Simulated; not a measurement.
# TlAt (CsCl type): how the settings move a single-point run

How sensitive is a single-point run of TlAt (CsCl type) to its settings? A reference run comes first, then four runs with altered input.

Method: reference: DFT r2SCAN, scalar-relativistic, plane waves, PAW.

### 1 The starting structure

Symmetry: Pm-3m, No. 221, cubic system. Conventional cell: a = 4.328 Å, b = 4.328 Å, c = 4.328 Å, α = 90.00°, β = 90.00°, γ = 90.00°. Around Tl (site symmetry m-3m) lie 8 At at 3.75 Å. At (site symmetry m-3m) has 8 Tl at 3.75 Å as nearest neighbours.

Structure file:

```
Tl At
1.0
     4.32770    0.00000    0.00000
     0.00000    4.32770    0.00000
     0.00000    0.00000    4.32770
Tl At
1 1
Direct
  0.00000 0.00000 0.00000
  0.50000 0.50000 0.50000
```

### 2 Reference

The input, input.yaml:

```yaml
crystal:
  lattice:
    - [4.3277001797, 0.0, 0.0]
    - [0.0, 4.3277001797, 0.0]
    - [0.0, 0.0, 4.3277001797]
  atoms:
    - { symbol: Tl, position: [0.0, 0.0, 0.0] }
    - { symbol: At, position: [0.5, 0.5, 0.5] }
basis:
  ecutwfc: 600
  ecutrho_ratio: 5
kpoints:
  mp_grid: { grid: [6, 6, 6] }
hamiltonian:
  xc: r2scan
scf:
  occupations: { method: gaussian, width: 0.05 }
output:
  forces: true
  stress: true
  eigenvalues: true
```

Started as:

```sh
> dft run input.yaml --threads 2 --pin off --max-ram 3072MiB --backend cpu --events-out ev --progress --plain --runs-dir out
```

The main lines of its log:

```text
[...]
Basis set: ecut = 600 eV, 2721 PW (Γ), exchange–correlation on 160×160×160 points (64 copies of the dense FFT grid, shifted against one another)
[...]
k-points: 20 of 216
[...]
SCF iter   1: F=—  HF=-29226.383189 eV  |F-HF|=—  |Δ(HF+E_count)|=         —  Δρ=2.71e-2  dr2=8.72e-1  dr2_τ=3.44e-2  ethr=2.30e-3  ⟨swp⟩=1.0  Hψ=2686  notcnv=0
preconditioner: auto → Resta (q_TF=auto, 2.405 Å⁻¹)  ε∞=2.9  [insulator: Δε(μ)=1.186 eV  Ē_g=13.324 eV  σ=0.050 eV  W_gap=1.00  n_scr=18 (ndim 8)  ℏωp=18.4 eV  f_vac=0.000  D(μ)=0.00/eV (n_scr^D=0)  ε∞_Penn≈2.9]
SCF iter   2: F=—  HF=-29226.074968 eV  |F-HF|=—  |Δ(HF+E_count)|=   3.08e-1  Δρ=8.64e-3  dr2=7.92e-2  dr2_τ=1.13e-2  ethr=2.29e-3  ⟨swp⟩=3.0  Hψ=783  notcnv=0
[...]
SCF iter   6: F=—  HF=-29226.066975 eV  |F-HF|=—  |Δ(HF+E_count)|=   8.34e-7  Δρ=3.19e-5  dr2=5.78e-7  dr2_τ=1.80e-7  ethr=2.33e-8  ⟨swp⟩=2.0  Hψ=760  notcnv=0
SCF iter   7: F=-29226.066976 eV  HF=-29226.066976 eV  |F-HF|=4.10e-8  |Δ(HF+E_count)|=   4.32e-7  Δρ=7.69e-6  dr2=4.63e-8  dr2_τ=4.25e-9  ethr=2.63e-10  ⟨swp⟩=7.0  Hψ=2073  notcnv=0
[...]
SCF converged after 7 iterations
Free energy (F): -29226.066976 eV
[...]
E sigma→0 (E₀):  -29226.066976 eV
Fermi energy:    7.622982 eV
[...]
  P = ⅓ Tr σ = 0.0058 GPa (0.058 kbar)
[...]
```

Run time: 4.5 s. Hardware: 2 threads of Intel Xeon Platinum 8259CL at 2.50GHz (Skylake/Cascade Lake), shared host; peak memory 0.72 GiB.

### 3 Variant: ecutrho_ratio 6, occupations.method cold, occupations.width 0.005

input.yaml, as its differences from that of step 2:

```diff
@@ -10,3 +10,3 @@
   ecutwfc: 600
-  ecutrho_ratio: 5
+  ecutrho_ratio: 6
 kpoints:
@@ -16,3 +16,3 @@
 scf:
-  occupations: { method: gaussian, width: 0.05 }
+  occupations: { method: cold, width: 0.005 }
 output:
@@ -20,2 +20,5 @@
   stress: true
-  eigenvalues: true
+  write_density: true
+  write_potential: true
+  elf: true
+  volumetric_format: npy
```

Started as:

```sh
> dft run input.yaml --threads 2 --pin off --max-ram 3072MiB --backend cpu --events-out ev --progress --plain --runs-dir out
```

Log (excerpt; [...] marks lines left out):

```text
Warning: basis.ecutwfc = 600 eV is below the records' recommended 620 eV, and the density's cutoff is lower with it unless basis.ecutrho_ratio is high enough to keep the records' density cutoff: compare with a run at a higher cutoff
Warning: RAYON_NUM_THREADS=2 ignored (pool sized by the plan → 2); use --threads N
[...]
Pseudopotentials: kind: paw
Pseudopotential: Tl, paw, valence charge 13, recommended cutoff 500 eV (meta_gga), Tl.paw
Pseudopotential: At, paw, valence charge 25, recommended cutoff 620 eV (normal), At.paw
Functional definition: r2SCAN
[...]
Crystal: 2 atoms, lattice volume = 81.053 Å³
Basis set: ecut = 600 eV, 2721 PW (Γ), exchange–correlation on 180×180×180 points (64 copies of the dense FFT grid, shifted against one another)
Bands: 23, of which v1, the nominal top of the filled ones, is band 19 counted from 1 (18 counted from 0)
Symmetry: 48 space group operations
Space group: Pm-3m (ITA 221), of the structure as read, at distance tolerance 4.3e-5 Å
k-points: 20 of 216
[...]
SCF iter   1: F=—  HF=-29226.383197 eV  |F-HF|=—  |Δ(HF+E_count)|=         —  Δρ=2.71e-2  dr2=8.72e-1  dr2_τ=3.44e-2  ethr=2.30e-3  ⟨swp⟩=1.0  Hψ=2707  notcnv=0
[...]
SCF iter   7: F=-29226.066976 eV  HF=-29226.066976 eV  |F-HF|=4.11e-8  |Δ(HF+E_count)|=   4.39e-7  S|Δr|=    0.00e0  Δρ=7.77e-6  dr2=4.71e-8  dr2_τ=4.37e-9  ethr=2.63e-10  ⟨swp⟩=10.8  Hψ=3535  notcnv=0
[...]
SCF converged after 7 iterations
Stability not checked: this state was not tested for a lower state beside it, because cold or Methfessel-Paxton smearing, or corrected tetrahedra, fill the levels in a way that the test cannot read (fill_not_monotonic; see scf.lower_state_search)
Free energy (F): -29226.066976 eV
[...]
E sigma→0 (E₀):  -29226.066976 eV
Fermi energy:    7.625819 eV
Step filling:    the computed levels leave a gap of 1.7518 eV = 350.4 smearing widths at the electron count; against every level under it full and every level over it empty, smearing changes F+E_penalty+E_count by +0.00e0 meV and its σ→0 estimate by +0.00e0 meV
[...]
--- Forces (eV/Å), atoms counted from 1 ---
  atom   1  Tl    -0.00000000     0.00000000    -0.00000000
  atom   2  At     0.00000000    -0.00000000     0.00000000
[...]
--- Stress (GPa, compression-positive) ---
        0.005795       0.000000       0.000000
        0.000000       0.005795       0.000000
        0.000000       0.000000       0.005795
  P = ⅓ Tr σ = 0.0058 GPa (0.058 kbar)
--- Band table (eV; the first three rows and the last of 20) ---
  k-point 0: bands = ["-176.5182", "-106.1719", "-106.1719", "-106.1719", "-27.4379", "-27.4379", "-27.4377", "-27.4377", "-27.4377", "-7.3882", "-4.2172", "-4.2172", "-4.1339", "-4.1339", "-4.1339", "1.8026", "5.8321", "5.8321", "5.8321", "12.7745", "12.7745", "13.1229", "13.1229"]
[...]
```

Run time: 5.5 s. Hardware: 2 threads of Intel Xeon Platinum 8259CL at 2.50GHz (Skylake/Cascade Lake), shared host; peak memory 0.84 GiB.

Changing the numerical grids and smearing hardly moves the energy: 0.0 meV/atom.

### 4 Again, with dispersion d4

input.yaml, as its differences from that of step 2:

```diff
@@ -15,2 +15,3 @@
   xc: r2scan
+  dispersion: d4
 scf:
@@ -20,2 +21 @@
   stress: true
-  eigenvalues: true
```

Started as:

```sh
> dft run input.yaml --threads 2 --pin off --max-ram 3072MiB --backend cpu --events-out ev --progress --plain --runs-dir out
```

Log (excerpt; [...] marks lines left out):

```text
Warning: basis.ecutwfc = 600 eV is below the records' recommended 620 eV, and the density's cutoff is lower with it unless basis.ecutrho_ratio is high enough to keep the records' density cutoff: compare with a run at a higher cutoff
Warning: RAYON_NUM_THREADS=2 ignored (pool sized by the plan → 2); use --threads N
[...]
Pseudopotentials: kind: paw
Pseudopotential: Tl, paw, valence charge 13, recommended cutoff 500 eV (meta_gga), Tl.paw
Pseudopotential: At, paw, valence charge 25, recommended cutoff 620 eV (normal), At.paw
Functional definition: r2SCAN
[...]
Crystal: 2 atoms, lattice volume = 81.053 Å³
Basis set: ecut = 600 eV, 2721 PW (Γ), exchange–correlation on 160×160×160 points (64 copies of the dense FFT grid, shifted against one another)
Bands: 23, of which v1, the nominal top of the filled ones, is band 19 counted from 1 (18 counted from 0)
Symmetry: 48 space group operations
Space group: Pm-3m (ITA 221), of the structure as read, at distance tolerance 4.3e-5 Å
k-points: 20 of 216
[...]
SCF iter   1: F=—  HF=-29226.617961 eV  |F-HF|=—  |Δ(HF+E_count)|=         —  Δρ=2.71e-2  dr2=8.72e-1  dr2_τ=3.44e-2  ethr=2.30e-3  ⟨swp⟩=1.0  Hψ=2686  notcnv=0
[...]
SCF iter   7: F=-29226.301748 eV  HF=-29226.301748 eV  |F-HF|=4.10e-8  |Δ(HF+E_count)|=   4.32e-7  Δρ=7.69e-6  dr2=4.63e-8  dr2_τ=4.25e-9  ethr=2.63e-10  ⟨swp⟩=5.0  Hψ=1599  notcnv=0
[...]
SCF converged after 7 iterations
Free energy (F): -29226.301748 eV
[...]
E sigma→0 (E₀):  -29226.301748 eV
Fermi energy:    7.622982 eV
[...]
--- Forces (eV/Å), atoms counted from 1 ---
  atom   1  Tl     0.00000000     0.00000000     0.00000000
  atom   2  At     0.00000000    -0.00000000    -0.00000000
[...]
--- Stress (GPa, compression-positive) ---
        0.845992       0.000000       0.000000
        0.000000       0.845992       0.000000
        0.000000       0.000000       0.845992
  P = ⅓ Tr σ = 0.8460 GPa (8.460 kbar)
```

It took 4 s on 2 threads of Intel Xeon Platinum 8259CL at 2.50GHz (Skylake/Cascade Lake), shared host; peak memory 0.73 GiB.

The energy moves by -117.4 meV/atom, nearly all of it the dispersion term itself (-117.4 meV/atom); that offset belongs to the model and is no gain or loss of stability; the pressure goes from 0.0 to 0.8 GPa.

### 5 Variant: ecutwfc 600 eV, xc revpbe

input.yaml, as its differences from that of step 2:

```diff
@@ -9,3 +9,3 @@
 basis:
-  ecutwfc: 600
+  ecutwfc: "600 eV"
   ecutrho_ratio: 5
@@ -14,3 +14,3 @@
 hamiltonian:
-  xc: r2scan
+  xc: revpbe
 scf:
@@ -20,2 +20,5 @@
   stress: true
-  eigenvalues: true
+  write_density: true
+  write_potential: true
+  elf: true
+  volumetric_format: npy
```

Started as:

```sh
> dft run input.yaml --threads 2 --pin off --max-ram 3072MiB --backend cpu --events-out ev --progress --plain --runs-dir out
```

Log (excerpt; [...] marks lines left out):

```text
Warning: basis.ecutwfc = 600 eV is below the records' recommended 620 eV, and the density's cutoff is lower with it unless basis.ecutrho_ratio is high enough to keep the records' density cutoff: compare with a run at a higher cutoff
Warning: RAYON_NUM_THREADS=2 ignored (pool sized by the plan → 2); use --threads N
[...]
Pseudopotentials: kind: paw
Pseudopotential: Tl, paw, valence charge 13, recommended cutoff 420 eV (normal), Tl.paw
Pseudopotential: At, paw, valence charge 25, recommended cutoff 620 eV (normal), At.paw
Functional definition: revPBE
[...]
Crystal: 2 atoms, lattice volume = 81.053 Å³
Basis set: ecut = 600 eV, 2721 PW (Γ), exchange–correlation on 80×80×80 points (8 copies of the dense FFT grid, shifted against one another)
Bands: 23, of which v1, the nominal top of the filled ones, is band 19 counted from 1 (18 counted from 0)
Symmetry: 48 space group operations
Space group: Pm-3m (ITA 221), of the structure as read, at distance tolerance 4.3e-5 Å
k-points: 20 of 216
[...]
SCF iter   1: F=—  HF=-29222.600980 eV  |F-HF|=—  |Δ(HF+E_count)|=         —  Δρ=2.45e-2  dr2=8.31e-1  ethr=3.10e-3  ⟨swp⟩=5.5  Hψ=2055  notcnv=0
[...]
SCF iter   7: F=-29222.297037 eV  HF=-29222.297037 eV  |F-HF|=4.78e-8  |Δ(HF+E_count)|=   3.16e-6  Δρ=5.81e-6  dr2=2.90e-8  ethr=2.63e-10  ⟨swp⟩=13.0  Hψ=3977  notcnv=0
[...]
SCF converged after 7 iterations
Free energy (F): -29222.297037 eV
[...]
E sigma→0 (E₀):  -29222.297037 eV
Fermi energy:    7.803648 eV
[...]
--- Forces (eV/Å), atoms counted from 1 ---
  atom   1  Tl    -0.00000000     0.00000000     0.00000000
  atom   2  At     0.00000000    -0.00000000    -0.00000000
[...]
--- Stress (GPa, compression-positive) ---
        1.484635       0.000000       0.000000
        0.000000       1.484635       0.000000
        0.000000       0.000000       1.484635
  P = ⅓ Tr σ = 1.4846 GPa (14.846 kbar)
--- Band table (eV; the first three rows and the last of 20) ---
  k-point 0: bands = ["-172.9845", "-103.3618", "-103.3618", "-103.3618", "-26.3893", "-26.3893", "-26.3882", "-26.3882", "-26.3882", "-6.6602", "-3.4893", "-3.4893", "-3.4100", "-3.4100", "-3.4100", "2.1718", "6.2031", "6.2031", "6.2031", "12.6859", "12.6859", "13.0777", "13.0777"]
[...]
```

Wall time 2.6 s (2 threads of Intel Xeon Platinum 8259CL at 2.50GHz (Skylake/Cascade Lake), shared host); peak memory 0.49 GiB.

After a change of functional the difference of the totals has no physical meaning; the pressure goes from 0.0 to 1.5 GPa and the gap on the mesh goes from 1.75 to 1.41 eV. The cutoff is under what these potentials recommend, as the log warns, so basis error is mixed in.

### 6 Changing settings: xc_grid 3, accuracy low

input.yaml, as its differences from that of step 2:

```diff
@@ -11,2 +11,3 @@
   ecutrho_ratio: 5
+  xc_grid: 3
 kpoints:
@@ -20,2 +21,2 @@
   stress: true
-  eigenvalues: true
+accuracy: low
```

Started as:

```sh
> dft run input.yaml --threads 2 --pin off --max-ram 3072MiB --backend cpu --events-out ev --progress --plain --runs-dir out
```

Log (excerpt; [...] marks lines left out):

```text
Warning: basis.ecutwfc = 600 eV is below the records' recommended 620 eV, and the density's cutoff is lower with it unless basis.ecutrho_ratio is high enough to keep the records' density cutoff: compare with a run at a higher cutoff
Warning: RAYON_NUM_THREADS=2 ignored (pool sized by the plan → 2); use --threads N
[...]
Pseudopotentials: kind: paw
Pseudopotential: Tl, paw, valence charge 13, recommended cutoff 500 eV (meta_gga), Tl.paw
Pseudopotential: At, paw, valence charge 25, recommended cutoff 620 eV (normal), At.paw
Functional definition: r2SCAN
[...]
Crystal: 2 atoms, lattice volume = 81.053 Å³
Basis set: ecut = 600 eV, 2721 PW (Γ), exchange–correlation on 120×120×120 points (27 copies of the dense FFT grid, shifted against one another)
Bands: 23, of which v1, the nominal top of the filled ones, is band 19 counted from 1 (18 counted from 0)
Symmetry: 48 space group operations
Space group: Pm-3m (ITA 221), of the structure as read, at distance tolerance 4.3e-5 Å
k-points: 20 of 216
[...]
SCF iter   1: F=—  HF=-29226.383189 eV  |F-HF|=—  |Δ(HF+E_count)|=         —  Δρ=2.71e-2  dr2=8.72e-1  dr2_τ=3.44e-2  ethr=2.30e-3  ⟨swp⟩=1.0  Hψ=2686  notcnv=0
[...]
SCF iter   7: F=-29226.066975 eV  HF=-29226.066975 eV  |F-HF|=4.10e-8  |Δ(HF+E_count)|=   4.32e-7  Δρ=7.69e-6  dr2=4.63e-8  dr2_τ=4.25e-9  ethr=2.63e-10  ⟨swp⟩=5.0  Hψ=1599  notcnv=0
[...]
SCF converged after 7 iterations
Free energy (F): -29226.066975 eV
[...]
E sigma→0 (E₀):  -29226.066975 eV
Fermi energy:    7.622983 eV
[...]
--- Forces (eV/Å), atoms counted from 1 ---
  atom   1  Tl    -0.00000000     0.00000000     0.00000000
  atom   2  At     0.00000000    -0.00000000    -0.00000000
[...]
--- Stress (GPa, compression-positive) ---
        0.005770      -0.000000       0.000000
        0.000000       0.005770       0.000000
        0.000000       0.000000       0.005770
  P = ⅓ Tr σ = 0.0058 GPa (0.058 kbar)
```

Wall time 3.5 s (2 threads of Intel Xeon Platinum 8259CL at 2.50GHz (Skylake/Cascade Lake), shared host); peak memory 0.58 GiB.

Changing the numerical grids and accuracy level leaves the energy as it was (0.0 meV/atom).

### 7 Comparison

```tsv
run	ending	energy change	pressure (GPa)	gap (eV)	force (eV/Å)	cycles	time
reference	converged	0	0.0	1.75	0.00	7	4.5 s (other work)
1: ecutrho_ratio 6, occupations.method cold, occupations.width 0.005	converged	0.0 meV/atom (σ→0)	0.0	1.75	0.00	7	5.5 s
2: dispersion d4	converged	-117.4 meV/atom (with the dispersion term)	0.8	1.75	0.00	7	4 s
3: ecutwfc 600 eV, xc revpbe	converged	not comparable	1.5	1.41	0.00	7	2.6 s
4: xc_grid 3, accuracy low	converged	0.0 meV/atom	0.0	1.75	0.00	7	3.5 s
```

Times don't compare one to one where runs were asked for different outputs or read a saved state (see the inputs); cycles count all SCF loops of a run, searches for a lower state included, where those made up much of it.

Residual by cycle in the longest SCF loop of each run; runs are numbered as in the table. The quantity is the density residual dr2, in eV.

```tsv
cycle	reference	run 1	run 2	run 3	run 4
1	0.872	0.872	0.872	0.831	0.872
2	0.0792	0.0793	0.0792	0.0705	0.0792
3	0.00485	0.00485	0.00485	0.0042	0.00485
4	1.6e-4	1.6e-4	1.6e-4	3.2e-4	1.6e-4
5	8.8e-6	9.2e-6	8.8e-6	1.6e-5	8.8e-6
6	5.8e-7	5.8e-7	5.8e-7	1.2e-6	5.8e-7
7	4.6e-8	4.7e-8	4.6e-8	2.9e-8	4.6e-8
```

What this shows: Among the runs that keep the physical model, none moves the energy noticeably. Of the variants on the same hardware and with the same outputs the dearest is «ecutrho_ratio 6, occupations.method cold, occupations.width 0.005» (5.5 s), the cheapest «ecutwfc 600 eV, xc revpbe» (2.6 s), on a shared host. The sound run leaves out spin-orbit coupling, which matters for gaps with elements this heavy.
